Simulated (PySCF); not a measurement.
# ZnBAsH4 (SMILES B[AsH][ZnH]) at 4 levels

Wanted: a comparison of 4 runs (HF/STO-3G, HF/3-21G, B2PLYP/STO-3G, PBE/pcseg-1) of ZnBAsH4. The job is set up through a Python script.

The calculation is run with PySCF 2.14.0.

### Step 1. The molecule

ZnBAsH4 has 7 atoms, charge 0, and is taken as a singlet. As SMILES, `B[AsH][ZnH]`. Geometry: a GFN2-xTB relaxation, a rough one for these elements and not checked as a minimum. This is one conformer, not always the lowest.

Bond lengths: B1–As2 1.939 Å, As2–Zn3 2.361 Å, B1–H4 1.180 Å, B1–H5 1.175 Å, As2–H6 1.518 Å, Zn3–H7 1.545 Å. Angles: B1–As2–Zn3 85.7°, B1–As2–H6 98.2°, Zn3–As2–H6 95.7°, As2–B1–H4 118.8°, As2–B1–H5 124.0°, As2–Zn3–H7 157.1°, H4–B1–H5 117.0°.

### Step 2. Energy and gradient at HF/STO-3G (run 1)

Input file job.py:

```python
from pyscf import gto

mol = gto.M(
    atom=[
    ('B', (-0.995740, 0.346010, -0.779470)),
    ('As', (-0.637550, 0.153280, 1.116700)),
    ('Zn', (1.338680, -0.952620, 0.449080)),
    ('H', (-1.505570, -0.547950, -1.356190)),
    ('H', (-0.812120, 1.335380, -1.385330)),
    ('H', (0.015940, 1.503250, 1.351980)),
    ('H', (2.596360, -1.837350, 0.603230)),
],
    max_memory=1860,
    basis='sto-3g',
    verbose=3,
)

calc0 = mol.RHF()
calc0.conv_tol = 1e-10
calc0.kernel()
if not calc0.converged:
    calc0 = calc0.newton().run(calc0.mo_coeff, calc0.mo_occ)

etot = calc0.e_tot
print(f'total energy: {etot:.8f} hartree')
grad = calc0.nuc_grad_method().kernel()
dip = calc0.dip_moment()
pop, q = calc0.mulliken_pop()
```

Launch:

```console
$ OMP_NUM_THREADS=1 python job.py
```

The log of the run:

```text
converged SCF energy = -3993.19683788777
total energy: -3993.19683789 hartree
--------------- RHF gradients ---------------
         x                y                z
0 B     0.0042084083     0.0046773403     0.0211410593
1 As    -0.0138597944    -0.0233010845    -0.0438943974
2 Zn    -0.0272416423     0.0093536358     0.0706900839
3 H    -0.0086040759    -0.0092418225    -0.0049449398
4 H     0.0021218370     0.0071820459    -0.0068640545
5 H     0.0101650007     0.0283372755     0.0035925978
6 H     0.0332102666    -0.0170073904    -0.0397203493
----------------------------------------------
Dipole moment(X, Y, Z, Debye):  1.31466, -0.33934,  1.62052
 ** Mulliken pop  **
pop of  0 B 1s            1.99072
pop of  0 B 2s            1.03790
pop of  0 B 2px           0.22840
pop of  0 B 2py           0.81896
pop of  0 B 2pz           0.82665
pop of  1 As 1s           1.99999
pop of  1 As 2s           1.99924
pop of  1 As 3s           1.99852
pop of  1 As 4s           1.70793
pop of  1 As 2px          1.99972
pop of  1 As 2py          1.99964
pop of  1 As 2pz          1.99969
pop of  1 As 3px          1.98675
pop of  1 As 3py          1.98305
pop of  1 As 3pz          1.98587
pop of  1 As 4px          1.23021
pop of  1 As 4py          0.95979
pop of  1 As 4pz          1.16510
pop of  1 As 3dxy         1.99506
pop of  1 As 3dyz         1.99866
pop of  1 As 3dz^2        1.99078
pop of  1 As 3dxz         1.99790
pop of  1 As 3dx2-y2      1.99692
pop of  2 Zn 1s           1.99999
pop of  2 Zn 2s           1.99939
pop of  2 Zn 3s           1.99762
pop of  2 Zn 4s           1.59838
pop of  2 Zn 2px          1.99943
pop of  2 Zn 2py          1.99940
pop of  2 Zn 2pz          1.99959
pop of  2 Zn 3px          1.97606
pop of  2 Zn 3py          1.97212
pop of  2 Zn 3pz          1.97960
pop of  2 Zn 4px          0.57545
pop of  2 Zn 4py          0.31343
pop of  2 Zn 4pz          0.88906
pop of  2 Zn 3dxy         1.18571
pop of  2 Zn 3dyz         1.98168
pop of  2 Zn 3dz^2        1.41955
pop of  2 Zn 3dxz         1.99067
pop of  2 Zn 3dx2-y2      1.83866
pop of  3 H 1s            1.06863
pop of  4 H 1s            1.06516
pop of  5 H 1s            1.09127
pop of  6 H 1s            1.16172
 ** Mulliken atomic charges  **
charge of    0B =      0.09737
charge of    1As =      0.00518
charge of    2Zn =      0.28422
charge of    3H =     -0.06863
charge of    4H =     -0.06516
charge of    5H =     -0.09127
charge of    6H =     -0.16172
```

It took 4.5 s on 1 thread of Intel Xeon Platinum 8259CL at 2.50GHz (Skylake/Cascade Lake), shared host; peak memory 0.12 GiB.

### Step 3. Energy and gradient at HF/3-21G (run 2)

Input file calc.py:

```python
# B[AsH][ZnH]
import pyscf.grad
from pyscf import gto

mol = gto.M(
    atom=[
    ('B', (-0.995740, 0.346010, -0.779470)),
    ('As', (-0.637550, 0.153280, 1.116700)),
    ('Zn', (1.338680, -0.952620, 0.449080)),
    ('H', (-1.505570, -0.547950, -1.356190)),
    ('H', (-0.812120, 1.335380, -1.385330)),
    ('H', (0.015940, 1.503250, 1.351980)),
    ('H', (2.596360, -1.837350, 0.603230)),
],
    verbose=4,
    spin=0,
    max_memory=1860,
    basis='3-21g',
)

calc0 = mol.RHF()
calc0.conv_tol = 1e-10
calc0.kernel()
if not calc0.converged:
    calc0 = calc0.newton().run(calc0.mo_coeff, calc0.mo_occ)

e_final = calc0.e_tot
print('E(%s) = %.9f' % ('HF', e_final))
grad = calc0.Gradients().kernel()
calc0.analyze()
```

Launch:

```console
$ OMP_NUM_THREADS=1 python calc.py
```

The log of the run:

```text
PySCF version 2.14.0

[... 63 lines left out ...]
converged SCF energy = -4019.22644699635
[... 25 lines left out ...]
MO #3   energy= -55.9393183962201  occ= 2
[... 8 lines left out ...]
MO #12  energy= -7.56961589499692  occ= 2
[... 8 lines left out ...]
MO #21  energy= -1.99466038243434  occ= 2
[... 8 lines left out ...]
MO #30  energy= -0.707607435010972 occ= 2
[... 8 lines left out ...]
MO #39  energy= 0.0932155256358618 occ= 0
[... 8 lines left out ...]
MO #48  energy= 0.367489558648728  occ= 0
[... 8 lines left out ...]
MO #57  energy= 1.09674619987206   occ= 0
[... 8 lines left out ...]
MO #66  energy= 4.24055669799765   occ= 0
[... 76 lines left out ...]
Dipole moment(X, Y, Z, Debye):  1.02629,  0.12908, -0.85955
```

It took 4.5 s on 1 thread of Intel Xeon Platinum 8259CL at 2.50GHz (Skylake/Cascade Lake), shared host; peak memory 0.14 GiB.

Run 3 isn't shown in full; the table further down has it.

### Step 4. Energy and forces at PBE/pcseg-1 (run 4)

Input file job.py:

```python
from pyscf import gto, dft

mol = gto.Mole()
mol.atom = '''
B     -1.881676     0.653864    -1.472985
As    -1.204795     0.289657     2.110257
Zn     2.529739    -1.800191     0.848638
H     -2.845115    -1.035475    -2.562828
H     -1.534684     2.523502    -2.617894
H      0.030122     2.840731     2.554872
H      4.906409    -3.472088     1.139939
'''
mol.verbose = 4
mol.basis = 'pcseg-1'
mol.spin = 0
mol.max_memory = 1860
mol.unit = 'bohr'
mol.build()

mf = dft.RKS(mol)
mf.xc = 'pbe'
mf.conv_tol = 1e-10
mf.grids.level = 5
mf.kernel()
if not mf.converged:
    mf = mf.newton().run(mf.mo_coeff, mf.mo_occ)

e_final = mf.e_tot
print('E(%s) = %.9f' % ('PBE', e_final))
grad = mf.nuc_grad_method().kernel()
mf.analyze()
```

Launch:

```console
$ OMP_NUM_THREADS=1 python job.py
```

The log of the run:

```text
PySCF version 2.14.0

[... 100 lines left out ...]
Nuclear Repulsion Energy =             354.469582794582266
[... 13 lines left out ...]
MO #8   energy= -36.731811126238   occ= 2
[... 11 lines left out ...]
MO #20  energy= -1.50224042689049  occ= 2
[... 11 lines left out ...]
MO #32  energy= -0.334677823406042 occ= 2
[... 11 lines left out ...]
MO #44  energy= 0.121082720886896  occ= 0
[... 11 lines left out ...]
MO #56  energy= 0.475862446811021  occ= 0
[... 11 lines left out ...]
MO #68  energy= 1.07904016932092   occ= 0
[... 11 lines left out ...]
MO #80  energy= 2.20406146343114   occ= 0
[... 11 lines left out ...]
MO #92  energy= 5.50538309397617   occ= 0
[... 102 lines left out ...]
Dipole moment(X, Y, Z, Debye):  1.11693, -0.11198, -0.12466
```

Wall time 59 s (1 thread of Intel Xeon Platinum 8259CL at 2.50GHz (Skylake/Cascade Lake), shared host); peak memory 0.9 GiB.

### Step 5. The series

```tsv
run	level	task	frozen core orbitals	integration grid	energy (Eh)	dipole moment (D)	HOMO energy (eV)	LUMO energy (eV)	wall time
1	HF/STO-3G	gradient	–	–	-3993.196838	2.11	-3.88	4.68	4.5 s
2	HF/3-21G	gradient	–	–	-4019.226447	1.34	-9.33	0.73	4.5 s
3	B2PLYP/STO-3G	energy	15	5	-3995.341746	2.00	-2.51	2.25	60 s
4	PBE/pcseg-1	gradient	–	5	-4041.404093	1.13	-6.41	-2.61	59 s
```

### Step 6. What came out

| quantity | value |
| --- | --- |
| run 4: total energy | -4041.40409 Eh |
| run 4: dipole moment | 1.13 D |
| run 4: HOMO energy | -6.41 eV |
| run 4: LUMO energy | -2.61 eV |
| run 4: HOMO–LUMO gap | 3.80 eV |
| run 4: largest force on an atom | 0.877 eV/Å |

In words: The dipole moment runs from 1.13 D (PBE/pcseg-1) to 2.11 D (HF/STO-3G). The two ends differ in method and basis. The HOMO–LUMO gap runs from 3.80 eV (PBE/pcseg-1) to 10.07 eV (HF/3-21G). Totals of different functionals can't be ranked against each other. In runs 1, 3 the basis is minimal, so dipoles, gaps and forces are rough. All runs together took 2.1 min, the longest 60 s.
